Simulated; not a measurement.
Run this with the program's Python interface and show what comes out.

The script reads `fgahi.xyz`:
```text
4

F    -1.82710   -0.11470   -0.02970
Ga    0.00470    0.18420   -0.27270
I     1.21240   -1.54310    0.82560
H     0.66550    1.41330   -0.54360
```

`md_fgahi.py`:
```python
# -*- coding: utf-8 -*-
"""Molecular dynamics of one FGaHI molecule."""

import dft
import numpy as np

BASIS = "def2-SVP"
XC = "B3LYP"
DISPERSION = "d3bj"
N_STEPS = 40
TEMPERATURE_K = 200


def main():
    geometry = dft.Crystal.molecule_from_extxyz("fgahi.xyz")

    setup = (
        geometry.calculation()
        .basis(gaussian=BASIS)
        .functional(XC, dispersion=DISPERSION)  # exchange and correlation
        .accuracy("high")  # preset for grids and thresholds
        .md("nve", timestep=0.5, steps=N_STEPS, temperature=TEMPERATURE_K, initial_velocities="maxwell_boltzmann", seed=61)
    )
    frames = []
    setup.session().plan().execute(on_event=lambda e: frames.append(e["data"]) if e["event"] == "md_step" else None)
    print("t (fs)   E_pot (eV)      E_kin (eV)   T (K)   d(0-1) (A)")
    for f in frames[::3]:
        xyz = np.array(f["positions_ang"])
        print(f"{f['time_fs']:6.2f} {f['lagrangian_ev']:14.5f} {f['e_kin_ev']:10.5f} {f['temperature_k']:8.1f} {np.linalg.norm(xyz[0] - xyz[1]):9.4f}")
    kept = np.array([f["conserved_ev"] for f in frames])
    print(f"conserved energy moves by at most {1000 * np.ptp(kept):.3f} meV")


if __name__ == "__main__":
    main()
```

Output of `python md_fgahi.py`:
```text
t (fs)   E_pot (eV)      E_kin (eV)   T (K)   d(0-1) (A)
  0.00   -63208.99416    0.05170    200.0    1.8719
  1.50   -63209.09472    0.15116    584.7    1.8672
  3.00   -63209.20288    0.25866   1000.5    1.8589
  4.50   -63209.22159    0.27779   1074.5    1.8473
  6.00   -63209.18870    0.24544    949.4    1.8330
  7.50   -63209.17426    0.23126    894.6    1.8165
  9.00   -63209.21638    0.27337   1057.4    1.7981
 10.50   -63209.31237    0.36905   1427.6    1.7786
 12.00   -63209.41895    0.47506   1837.6    1.7585
 13.50   -63209.46143    0.51710   2000.2    1.7384
 15.00   -63209.39523    0.45149   1746.4    1.7190
 16.50   -63209.30189    0.35916   1389.3    1.7010
 18.00   -63209.29723    0.35395   1369.1    1.6852
 19.50   -63209.32252    0.37842   1463.8    1.6727
conserved energy moves by at most 1.872 meV
```

The settings weren't tested for convergence. The trajectory is only some femtoseconds long, so its temperature is not equilibrated; where the script doesn't relax first, it starts from a rough generated geometry. def2 sets replace the cores of elements past krypton by effective core potentials. b3lyp holds the VWN-RPA fit, as in Gaussian; the form of ORCA and Turbomole is b3lyp5. The temperature counts the internal degrees of freedom alone. Run time: 5.4 min on 1 thread of Arm Neoverse V2 (shared host), peak memory 0.34 GiB.

(A comment or docstring line of the script was reworded after the run, the code is as it ran; lines on the test bed's own set-up are left out of the output.)
